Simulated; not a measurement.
# CH8OSi2: reaction (reductive elimination), part 3 of 4

Aim: the minimum-energy path and barrier of the reaction (reductive elimination). The ends are relaxed first, then joined by a nudged elastic band. Meant to form: C2–H6; to break: Si1–C2, Si1–H6. The start is a guess near the saddle point, from which both ends are pulled out.

RKS PBE/def2-SVP. Earlier steps stand in the parts before.

**9. Nudged elastic band**

crystal.atoms is end A as relaxed above, and neb.final_atoms is end B, turned to lie on A. With 5 inner images the band has 7 in all. The start path is listed, through a guess of the saddle.

File input.yaml:

```yaml
crystal:
  periodic: [false, false, false]
  atoms:
    - { symbol: Si, position_ang: [0.157329, -0.175643, 0.156975] }
    - { symbol: C, position_ang: [0.992672, 0.110933, 1.811188] }
    - { symbol: H, position_ang: [0.263253, 0.02839, 2.642031] }
    - { symbol: H, position_ang: [1.789775, -0.643726, 1.974235] }
    - { symbol: H, position_ang: [1.455311, 1.117588, 1.853976] }
    - { symbol: H, position_ang: [1.159081, -0.077514, -0.965884] }
    - { symbol: O, position_ang: [-1.028293, 0.996111, -0.056027] }
    - { symbol: Si, position_ang: [-2.32821, 1.424994, -1.014912] }
    - { symbol: H, position_ang: [-3.420292, 0.389413, -0.925478] }
    - { symbol: H, position_ang: [-2.854186, 2.741604, -0.519457] }
    - { symbol: H, position_ang: [-1.913937, 1.566021, -2.458072] }
    - { symbol: H, position_ang: [-0.474803, -1.545271, 0.114128] }
basis:
  gaussian: { orbitals: def2-SVP }
hamiltonian:
  xc: pbe
neb:
  order_check: false
  images: 5
  f_tol: 0.05
  max_iterations: 60
  final_atoms:
    - { symbol: Si, position_ang: [0.24742829, -0.55357536, -1.28304911] }
    - { symbol: C, position_ang: [1.09783697, 0.24737683, 1.85264482] }
    - { symbol: H, position_ang: [-0.0043231, 0.34285202, 1.83556699] }
    - { symbol: H, position_ang: [1.39027114, -0.5406527, 2.57198511] }
    - { symbol: H, position_ang: [1.55326554, 1.21439918, 2.13760791] }
    - { symbol: H, position_ang: [1.47959733, -0.03299108, 0.84428115] }
    - { symbol: O, position_ang: [-0.77031707, 0.78406595, -1.44499863] }
    - { symbol: Si, position_ang: [-2.28965649, 1.34973047, -0.96919639] }
    - { symbol: H, position_ang: [-3.0163525, 0.29552626, -0.17513987] }
    - { symbol: H, position_ang: [-2.10242648, 2.58437143, -0.13308985] }
    - { symbol: H, position_ang: [-3.07749652, 1.69956682, -2.19934578] }
    - { symbol: H, position_ang: [-0.7101271, -1.4577698, -0.42456336] }
  initial_path:
    images:
      - { positions_ang: [[0.157329, -0.175643, 0.156975], [0.992672, 0.110933, 1.811188], [0.263253, 0.02839, 2.642031], [1.789775, -0.643726, 1.974235], [1.455311, 1.117588, 1.853976], [1.159081, -0.077514, -0.965884], [-1.028293, 0.996111, -0.056027], [-2.32821, 1.424994, -1.014912], [-3.420292, 0.389413, -0.925478], [-2.854186, 2.741604, -0.519457], [-1.913937, 1.566021, -2.458072], [-0.474803, -1.545271, 0.114128]] }
      - { positions_ang: [[0.107203, -0.11336835, 0.10187303], [1.04771282, 0.06924368, 1.77812788], [0.22884679, -0.09553868, 2.45134398], [1.83713578, -0.67061672, 2.00631372], [1.42879008, 1.07843923, 1.93824408], [1.3208021, -0.04353631, -0.55542117], [-0.95141749, 1.12575423, -0.21762666], [-2.35367598, 1.42747068, -1.01940317], [-3.35093276, 0.46557762, -0.65865706], [-2.86373116, 2.76493716, -0.67887809], [-2.11515267, 1.34700699, -2.43425729], [-0.53788052, -1.42246952, -0.09895625]] }
      - { positions_ang: [[0.057077, -0.05109371, 0.04677107], [1.10275365, 0.02755436, 1.74506776], [0.19444059, -0.21946736, 2.26065695], [1.88449656, -0.69750744, 2.03839244], [1.40226917, 1.03929045, 2.02251215], [1.4825232, -0.00955862, -0.14495834], [-0.87454198, 1.25539745, -0.37922631], [-2.37914197, 1.42994736, -1.02389433], [-3.28157352, 0.54174224, -0.39183612], [-2.87327633, 2.78827032, -0.83829919], [-2.31636834, 1.12799298, -2.41044259], [-0.60095803, -1.29966804, -0.31204049]] }
      - { positions_ang: [[0.006951, 0.01118094, -0.0083309], [1.15779447, -0.01413496, 1.71200765], [0.16003438, -0.34339604, 2.06996993], [1.93185733, -0.72439816, 2.07047115], [1.37574825, 1.00014168, 2.10678023], [1.64424431, 0.02441908, 0.26550449], [-0.79766647, 1.38504068, -0.54082597], [-2.40460795, 1.43242403, -1.0283855], [-3.21221427, 0.61790686, -0.12501518], [-2.88282149, 2.81160348, -0.99772028], [-2.51758401, 0.90897897, -2.38662788], [-0.66403555, -1.17686656, -0.52512474]] }
      - { positions_ang: [[0.08711009, -0.17707116, -0.43323697], [1.13780863, 0.07303564, 1.75888671], [0.10524855, -0.11464669, 1.99183562], [1.7513286, -0.66314967, 2.23764247], [1.43492068, 1.07156085, 2.11705612], [1.58936198, 0.00528236, 0.45843004], [-0.78855, 1.18471577, -0.84221685], [-2.3662908, 1.40485951, -1.00865579], [-3.14692702, 0.51044666, -0.14172341], [-2.62268982, 2.73585946, -0.70951014], [-2.70422151, 1.17250825, -2.32420052], [-0.6793994, -1.27050098, -0.49160428]] }
      - { positions_ang: [[0.16726919, -0.36532326, -0.85814304], [1.1178228, 0.16020623, 1.80576576], [0.05046273, 0.11410266, 1.9137013], [1.57079987, -0.60190119, 2.40481379], [1.49409311, 1.14298001, 2.12733202], [1.53447965, -0.01385436, 0.65135559], [-0.77943354, 0.98439086, -1.14360774], [-2.32797364, 1.37729499, -0.98892609], [-3.08163976, 0.40298646, -0.15843164], [-2.36255815, 2.66011545, -0.42129999], [-2.89085901, 1.43603754, -2.26177315], [-0.69476325, -1.36413539, -0.45808382]] }
      - { positions_ang: [[0.24742829, -0.55357536, -1.28304911], [1.09783697, 0.24737683, 1.85264482], [-0.0043231, 0.34285202, 1.83556699], [1.39027114, -0.5406527, 2.57198511], [1.55326554, 1.21439918, 2.13760791], [1.47959733, -0.03299108, 0.84428115], [-0.77031707, 0.78406595, -1.44499863], [-2.28965649, 1.34973047, -0.96919639], [-3.0163525, 0.29552626, -0.17513987], [-2.10242648, 2.58437143, -0.13308985], [-3.07749652, 1.69956682, -2.19934578], [-0.7101271, -1.4577698, -0.42456336]] }
```

On the command line:

```
$ dft run input.yaml --threads 2 --pin off --max-ram 3072MiB --backend cpu --events-out ev --progress --plain --runs-dir out
```

Output (excerpt; [...] marks lines left out):

```text
Warning: RAYON_NUM_THREADS=2 ignored (pool sized by the plan → 2); use --threads N
[...]
Functional definition: PBE
[...]
1157 factors; their error is unknown
[...]
mean field -18952.00390880 eV, -696.4732975186 hartree, gradient 1.5e-5 eV, S^2 0.000000; 0 other end points of the search recorded, 0 dependent functions left out
[...]
reference -18952.00395139 eV, -696.4732990838 hartree; 25, 25 occupied and 79, 79 virtual orbitals, 1157 factors
1157 factors; their error is unknown
[...]
reference -18949.07121573 eV, -696.3655230361 hartree; 25, 25 occupied and 79, 79 virtual orbitals, 1157 factors
NEB iter   1: max|band force component| = 5.581e0 eV/Å  barrier→ = 4.8442 eV  barrier← = 3.0523 eV  Δτ_max = 0.2000 Å  (185 SCF iters)
[...]
NEB iter   7: max|band force component| = 1.412e0 eV/Å  barrier→ = 2.4307 eV  barrier← = 0.6388 eV  CI = image 4  Δτ_max = 0.1003 Å  (133 SCF iters)
NEB iter   8: max|band force component| = 1.540e0 eV/Å  barrier→ = 2.5233 eV  barrier← = 0.7315 eV  CI = image 4  Δτ_max = 0.1997 Å  (142 SCF iters)
```

**10. The log goes on: band between the two ends**

The log, continued (excerpt; [...] marks lines left out):

```text
NEB iter   9: max|band force component| = 1.596e0 eV/Å  barrier→ = 2.6844 eV  barrier← = 0.8926 eV  CI = image 4  Δτ_max = 0.1999 Å  (137 SCF iters)
[...]
NEB iter  20: max|band force component| = 3.498e-1 eV/Å  barrier→ = 3.0053 eV  barrier← = 1.2135 eV  CI = image 4  Δτ_max = 0.0999 Å  (141 SCF iters)
[...]
Atom 8 at    -3.806075     0.908816    -0.926724 Å, force    -0.000184    -0.000342     0.000635 eV/Å
Atom 9 at    -2.317158     2.730676    -0.256402 Å, force     0.003008     0.001352    -0.002525 eV/Å
Atom 10 at    -1.904651     1.530651    -2.354441 Å, force    -0.000190     0.000992     0.000548 eV/Å
Atom 11 at    -0.060860    -1.831974     0.419635 Å, force    -0.000581    -0.001916    -0.002783 eV/Å
Dipole moment:     0.134775     0.082515     0.123432 e Å
this run last wrote the band of iteration 52 to <dir>
```

It took 7.4 min on 2 threads of Arm Neoverse V1, shared host; peak memory 0.14 GiB.

**11. What the band shows**

Images 0 and 6 are the ends. Energies count from image 0; the path length is the program's own measure over all atoms.

| image | path (Å) | energy (eV) | C2–H6 (Å) | Si1–C2 (Å) | Si1–H6 (Å) | band force (eV/Å) |
| --- | --- | --- | --- | --- | --- | --- |
| 0 | 0.000 | 0.0000 | 2.79 | 1.88 | 1.51 | - |
| 1 | 0.734 | 0.0106 | 2.79 | 1.88 | 1.51 | 0.031 |
| 2 | 1.470 | 0.0225 | 2.77 | 1.88 | 1.51 | 0.019 |
| 3 | 2.207 | 0.8778 | 2.22 | 1.89 | 1.47 | 0.020 |
| 4* | 2.943 | 2.9588 | 1.60 | 2.25 | 1.52 | 0.005 |
| 5 | 5.502 | 1.8202 | 1.11 | 3.73 | 3.37 | 0.026 |
| 6 | 8.061 | 1.7919 | 1.11 | 3.35 | 2.51 | - |

The star marks the climbing image.

image, energy (eV) and a bar:
```
        0      0.000 
        1      0.011 
        2      0.023 
        3      0.878 #########
        4      2.959 ##############################
        5      1.820 ##################
        6      1.792 ##################
```

The top of the band by iteration:

| iteration | highest image above image 0 (eV) | largest band force (eV/Å) |
| --- | --- | --- |
| 1 | 4.8442 | 5.581 |
| 5 | 2.2013 | 0.549 |
| 9 | 2.6844 | 1.596 |
| 13 | 3.1864 | 0.893 |
| 17 | 3.0559 | 0.267 |
| 21 | 3.0028 | 0.510 |
| 25 | 2.9980 | 0.129 |
| 29 | 2.9908 | 0.092 |
| 33 | 2.9823 | 0.115 |
| 37 | 2.9673 | 0.145 |
| 41 | 2.9612 | 0.153 |
| 45 | 2.9595 | 0.099 |
| 49 | 2.9590 | 0.055 |
| 52 | 2.9588 | 0.031 |

Positions of all images (Å):

```xyz
12
image=0 dE=0.0000
Si    0.157   -0.176    0.157
C     0.993    0.111    1.811
H     0.263    0.028    2.642
H     1.790   -0.644    1.974
H     1.455    1.118    1.854
H     1.159   -0.078   -0.966
O    -1.028    0.996   -0.056
Si   -2.328    1.425   -1.015
H    -3.420    0.389   -0.925
H    -2.854    2.742   -0.519
H    -1.914    1.566   -2.458
H    -0.475   -1.545    0.114
12
image=1 dE=0.0106
Si    0.176   -0.304    0.147
C     0.965    0.171    1.783
H     0.259    0.017    2.624
H     1.867   -0.448    1.971
H     1.272    1.237    1.781
H     1.155   -0.109   -0.985
O    -1.168    0.658   -0.108
Si   -2.343    1.431   -0.996
H    -3.573    0.569   -1.099
H    -2.707    2.713   -0.301
H    -1.855    1.746   -2.387
H    -0.249   -1.749    0.181
12
image=2 dE=0.0225
Si    0.203   -0.325    0.091
C     0.904    0.201    1.753
H     0.127    0.134    2.540
H     1.744   -0.465    2.039
H     1.284    1.242    1.724
H     1.132    0.126   -1.007
O    -1.321    0.336   -0.132
Si   -2.342    1.385   -0.929
H    -3.712    0.773   -0.999
H    -2.432    2.689   -0.181
H    -1.850    1.659   -2.327
H     0.061   -1.822    0.041
12
image=3 dE=0.8778
Si    0.164   -0.368    0.018
C     0.925    0.193    1.649
H     0.056    0.294    2.308
H     1.632   -0.587    2.005
H     1.479    1.157    1.591
H     1.340    0.317   -0.530
O    -1.379    0.261   -0.185
Si   -2.381    1.377   -0.931
H    -3.783    0.836   -0.970
H    -2.390    2.677   -0.172
H    -1.900    1.625   -2.334
H     0.035   -1.849    0.164
12
image=4 dE=2.9588
Si    0.025   -0.530   -0.321
C     1.047    0.222    1.537
H     0.087    0.358    2.074
H     1.662   -0.583    1.977
H     1.598    1.183    1.528
H     1.291    0.271   -0.044
O    -1.441    0.285   -0.088
Si   -2.382    1.388   -0.932
H    -3.806    0.909   -0.927
H    -2.317    2.731   -0.256
H    -1.905    1.531   -2.354
H    -0.061   -1.832    0.420
12
image=5 dE=1.8202
Si   -0.193   -0.598   -1.373
C     1.422    0.357    1.851
H     0.443    0.647    1.423
H     1.261   -0.405    2.635
H     1.909    1.248    2.289
H     2.074   -0.064    1.061
O    -1.612    0.028   -0.688
Si   -2.625    1.351   -0.983
H    -4.047    0.875   -0.925
H    -2.391    2.378    0.088
H    -2.345    1.952   -2.335
H    -0.098   -1.835   -0.430
12
image=6 dE=1.7919
Si    0.247   -0.554   -1.283
C     1.098    0.247    1.853
H    -0.004    0.343    1.836
H     1.390   -0.541    2.572
H     1.553    1.214    2.138
H     1.480   -0.033    0.844
O    -0.770    0.784   -1.445
Si   -2.290    1.350   -0.969
H    -3.016    0.296   -0.175
H    -2.102    2.584   -0.133
H    -3.077    1.700   -2.199
H    -0.710   -1.458   -0.425
```

**12. Vibrations at the top**

The geometry is the highest inner image of the first converged band.

File input.yaml:

```yaml
crystal:
  periodic: [false, false, false]
  atoms:
    - { symbol: Si, position_ang: [0.025238, -0.529876, -0.321132] }
    - { symbol: C, position_ang: [1.04669, 0.222491, 1.537467] }
    - { symbol: H, position_ang: [0.087094, 0.358417, 2.074028] }
    - { symbol: H, position_ang: [1.662316, -0.583079, 1.976729] }
    - { symbol: H, position_ang: [1.597823, 1.182839, 1.527854] }
    - { symbol: H, position_ang: [1.290665, 0.271342, -0.044133] }
    - { symbol: O, position_ang: [-1.440972, 0.284598, -0.087917] }
    - { symbol: Si, position_ang: [-2.38241, 1.388, -0.93226] }
    - { symbol: H, position_ang: [-3.806075, 0.908816, -0.926724] }
    - { symbol: H, position_ang: [-2.317158, 2.730676, -0.256402] }
    - { symbol: H, position_ang: [-1.904651, 1.530651, -2.354441] }
    - { symbol: H, position_ang: [-0.06086, -1.831974, 0.419635] }
basis:
  gaussian: { orbitals: def2-SVP }
hamiltonian:
  xc: pbe
phonons: {}
```

On the command line:

```
$ dft run input.yaml --threads 2 --pin off --max-ram 3072MiB --backend cpu --events-out ev --progress --plain --runs-dir out
```

Output (excerpt; [...] marks lines left out):

```text
Warning: RAYON_NUM_THREADS=2 ignored (pool sized by the plan → 2); use --threads N
[...]
[... 1 set-up line as earlier in the session ...]
[...]
1157 factors; their error is unknown
[...]
mean field -18949.04510947 eV, -696.3645636490 hartree, gradient 1.6e-5 eV, S^2 0.000000; 0 other end points of the search recorded, 0 dependent functions left out
[...]
reference -18949.04515050 eV, -696.3645651566 hartree; 25, 25 occupied and 79, 79 virtual orbitals, 1157 factors
[...]
1157 factors; their error is unknown
[...]
WARN: phonons: modes at or below zero, which the zero-point energy, F, S and C_V leave out: 1, the lowest at -1142.75 cm⁻¹. A minimum has none, and a first-order saddle one
[...]
Atom 9 at    -2.317158     2.730676    -0.256402 Å, force     0.002913     0.001373    -0.002497 eV/Å
Atom 10 at    -1.904651     1.530651    -2.354441 Å, force    -0.000202     0.000905     0.000619 eV/Å
Atom 11 at    -0.060860    -1.831974     0.419635 Å, force    -0.000680    -0.002019    -0.002845 eV/Å
Dipole moment:     0.134774     0.082512     0.123429 e Å
Vibrations: -1142.75 43.62 46.92 113.32 174.55 192.88 428.05 537.20 593.57 640.97 692.88 702.81 752.81 791.39 908.87 918.14 928.76 972.33 1025.15 1103.86 1363.18 1379.70 2132.70 2154.12 2166.30 2178.68 2182.04 2980.49 3099.38 3134.61 cm⁻¹, zero-point energy 2.128764 eV
```

Wall time 80 s (2 threads of Arm Neoverse V1, shared host); peak memory 0.14 GiB.

Of 30 modes, 1 is imaginary by more than 30 cm⁻¹ (1143i cm⁻¹).

**13. The band again, with other settings**

crystal.atoms and neb.final_atoms are the typed geometries, not the relaxed ends. With 5 inner images the band has 7 in all. The start path is listed, through a guess of the saddle.

File input.yaml:

```yaml
crystal:
  periodic: [false, false, false]
  atoms:
    - { symbol: Si, position_ang: [0.0, 0.0, 0.0] }
    - { symbol: C, position_ang: [1.1598, 0.0, 1.7145] }
    - { symbol: H, position_ang: [0.1602, -0.3092, 2.085] }
    - { symbol: H, position_ang: [1.9274, -0.7111, 2.085] }
    - { symbol: H, position_ang: [1.3918, 1.0203, 2.085] }
    - { symbol: H, position_ang: [1.6388, 0.0, 0.265] }
    - { symbol: O, position_ang: [-0.7913, 1.3709, -0.5594] }
    - { symbol: Si, position_ang: [-2.4002, 1.4263, -1.0396] }
    - { symbol: H, position_ang: [-3.2124, 0.6421, -0.1138] }
    - { symbol: H, position_ang: [-2.862, 2.8114, -1.0378] }
    - { symbol: H, position_ang: [-2.5267, 0.8736, -2.385] }
    - { symbol: H, position_ang: [-0.6877, -1.1914, -0.4862] }
basis:
  gaussian: { orbitals: def2-SVP }
hamiltonian:
  xc: pbe
neb:
  order_check: false
  images: 5
  f_tol: 0.05
  max_iterations: 60
  final_atoms:
    - { symbol: Si, position_ang: [0.0, 0.0, 0.0] }
    - { symbol: C, position_ang: [1.1598, 0.0, 1.7145] }
    - { symbol: H, position_ang: [0.1602, -0.3092, 2.085] }
    - { symbol: H, position_ang: [1.9274, -0.7111, 2.085] }
    - { symbol: H, position_ang: [1.3918, 1.0203, 2.085] }
    - { symbol: H, position_ang: [1.6388, 0.0, 0.265] }
    - { symbol: O, position_ang: [-0.7913, 1.3709, -0.5594] }
    - { symbol: Si, position_ang: [-2.4002, 1.4263, -1.0396] }
    - { symbol: H, position_ang: [-3.2124, 0.6421, -0.1138] }
    - { symbol: H, position_ang: [-2.862, 2.8114, -1.0378] }
    - { symbol: H, position_ang: [-2.5267, 0.8736, -2.385] }
    - { symbol: H, position_ang: [-0.6877, -1.1914, -0.4862] }
  initial_path:
    images:
      - { positions_ang: [[0.0, 0.0, 0.0], [1.1598, 0.0, 1.7145], [0.1602, -0.3092, 2.085], [1.9274, -0.7111, 2.085], [1.3918, 1.0203, 2.085], [1.6388, 0.0, 0.265], [-0.7913, 1.3709, -0.5594], [-2.4002, 1.4263, -1.0396], [-3.2124, 0.6421, -0.1138], [-2.862, 2.8114, -1.0378], [-2.5267, 0.8736, -2.385], [-0.6877, -1.1914, -0.4862]] }
      - { positions_ang: [[0.0, 0.0, 0.0], [1.1598, 0.0, 1.7145], [0.1602, -0.3092, 2.085], [1.9274, -0.7111, 2.085], [1.3918, 1.0203, 2.085], [1.6388, 0.0, 0.265], [-0.7913, 1.3709, -0.5594], [-2.4002, 1.4263, -1.0396], [-3.2124, 0.6421, -0.1138], [-2.862, 2.8114, -1.0378], [-2.5267, 0.8736, -2.385], [-0.6877, -1.1914, -0.4862]] }
      - { positions_ang: [[0.0, 0.0, 0.0], [1.1598, 0.0, 1.7145], [0.1602, -0.3092, 2.085], [1.9274, -0.7111, 2.085], [1.3918, 1.0203, 2.085], [1.6388, 0.0, 0.265], [-0.7913, 1.3709, -0.5594], [-2.4002, 1.4263, -1.0396], [-3.2124, 0.6421, -0.1138], [-2.862, 2.8114, -1.0378], [-2.5267, 0.8736, -2.385], [-0.6877, -1.1914, -0.4862]] }
      - { positions_ang: [[0.0, 0.0, 0.0], [1.1598, 0.0, 1.7145], [0.1602, -0.3092, 2.085], [1.9274, -0.7111, 2.085], [1.3918, 1.0203, 2.085], [1.6388, 0.0, 0.265], [-0.7913, 1.3709, -0.5594], [-2.4002, 1.4263, -1.0396], [-3.2124, 0.6421, -0.1138], [-2.862, 2.8114, -1.0378], [-2.5267, 0.8736, -2.385], [-0.6877, -1.1914, -0.4862]] }
      - { positions_ang: [[0.0, 0.0, 0.0], [1.1598, 0.0, 1.7145], [0.1602, -0.3092, 2.085], [1.9274, -0.7111, 2.085], [1.3918, 1.0203, 2.085], [1.6388, 0.0, 0.265], [-0.7913, 1.3709, -0.5594], [-2.4002, 1.4263, -1.0396], [-3.2124, 0.6421, -0.1138], [-2.862, 2.8114, -1.0378], [-2.5267, 0.8736, -2.385], [-0.6877, -1.1914, -0.4862]] }
      - { positions_ang: [[0.0, 0.0, 0.0], [1.1598, 0.0, 1.7145], [0.1602, -0.3092, 2.085], [1.9274, -0.7111, 2.085], [1.3918, 1.0203, 2.085], [1.6388, 0.0, 0.265], [-0.7913, 1.3709, -0.5594], [-2.4002, 1.4263, -1.0396], [-3.2124, 0.6421, -0.1138], [-2.862, 2.8114, -1.0378], [-2.5267, 0.8736, -2.385], [-0.6877, -1.1914, -0.4862]] }
      - { positions_ang: [[0.0, 0.0, 0.0], [1.1598, 0.0, 1.7145], [0.1602, -0.3092, 2.085], [1.9274, -0.7111, 2.085], [1.3918, 1.0203, 2.085], [1.6388, 0.0, 0.265], [-0.7913, 1.3709, -0.5594], [-2.4002, 1.4263, -1.0396], [-3.2124, 0.6421, -0.1138], [-2.862, 2.8114, -1.0378], [-2.5267, 0.8736, -2.385], [-0.6877, -1.1914, -0.4862]] }
```

On the command line:

```
$ dft run input.yaml --threads 2 --pin off --max-ram 3072MiB --backend cpu --events-out ev --progress --plain --runs-dir out
```

Output:

```text
Error: invalid value for `neb.final_atoms`: is identical to crystal.atoms — the two endpoints must differ for a path to exist
```

It took 0.03 s on 2 threads of Arm Neoverse V1, shared host; peak memory 0.031 GiB.

The input was refused before any calculation.

**14. Dynamics from the top**

It starts at the highest inner image of the first converged band: 200 steps of 0.5 fs at constant energy, with velocities drawn for 300 K.

File input.yaml:

```yaml
crystal:
  periodic: [false, false, false]
  atoms:
    - { symbol: Si, position_ang: [0.025238, -0.529876, -0.321132] }
    - { symbol: C, position_ang: [1.04669, 0.222491, 1.537467] }
    - { symbol: H, position_ang: [0.087094, 0.358417, 2.074028] }
    - { symbol: H, position_ang: [1.662316, -0.583079, 1.976729] }
    - { symbol: H, position_ang: [1.597823, 1.182839, 1.527854] }
    - { symbol: H, position_ang: [1.290665, 0.271342, -0.044133] }
    - { symbol: O, position_ang: [-1.440972, 0.284598, -0.087917] }
    - { symbol: Si, position_ang: [-2.38241, 1.388, -0.93226] }
    - { symbol: H, position_ang: [-3.806075, 0.908816, -0.926724] }
    - { symbol: H, position_ang: [-2.317158, 2.730676, -0.256402] }
    - { symbol: H, position_ang: [-1.904651, 1.530651, -2.354441] }
    - { symbol: H, position_ang: [-0.06086, -1.831974, 0.419635] }
basis:
  gaussian: { orbitals: def2-SVP }
hamiltonian:
  xc: pbe
md:
  timestep: 0.5
  n_steps: 200
  ensemble: nve
  temperature: 300.0
  initial_velocities: maxwell_boltzmann
  seed: 5291
```

On the command line:

```
$ dft run input.yaml --threads 2 --pin off --max-ram 3072MiB --backend cpu --events-out ev --progress --plain --runs-dir out
```

Output (excerpt; [...] marks lines left out):

```text
Warning: RAYON_NUM_THREADS=2 ignored (pool sized by the plan → 2); use --threads N
[...]
[... 1 set-up line as earlier in the session ...]
[...]
1157 factors; their error is unknown
[...]
mean field -18949.04510947 eV, -696.3645636490 hartree, gradient 1.6e-5 eV, S^2 0.000000; 0 other end points of the search recorded, 0 dependent functions left out
[...]
reference -18949.04515050 eV, -696.3645651566 hartree; 25, 25 occupied and 79, 79 virtual orbitals, 1157 factors
[...]
md step    96: t =    48.00 fs  T =   809.1 K  F+E_penalty+E_count = -18949.70182983 eV  E_kin = 1.045804 eV  conserved = -18948.65602592 eV  (29 SCF iters)
md step    97: t =    48.50 fs  T =   818.8 K  F+E_penalty+E_count = -18949.71436338 eV  E_kin = 1.058418 eV  conserved = -18948.65594557 eV  (28 SCF iters)
md step    98: t =    49.00 fs  T =   839.8 K  F+E_penalty+E_count = -18949.74158375 eV  E_kin = 1.085487 eV  conserved = -18948.65609714 eV  (29 SCF iters)
```

(Continued in part 4 of 4.)
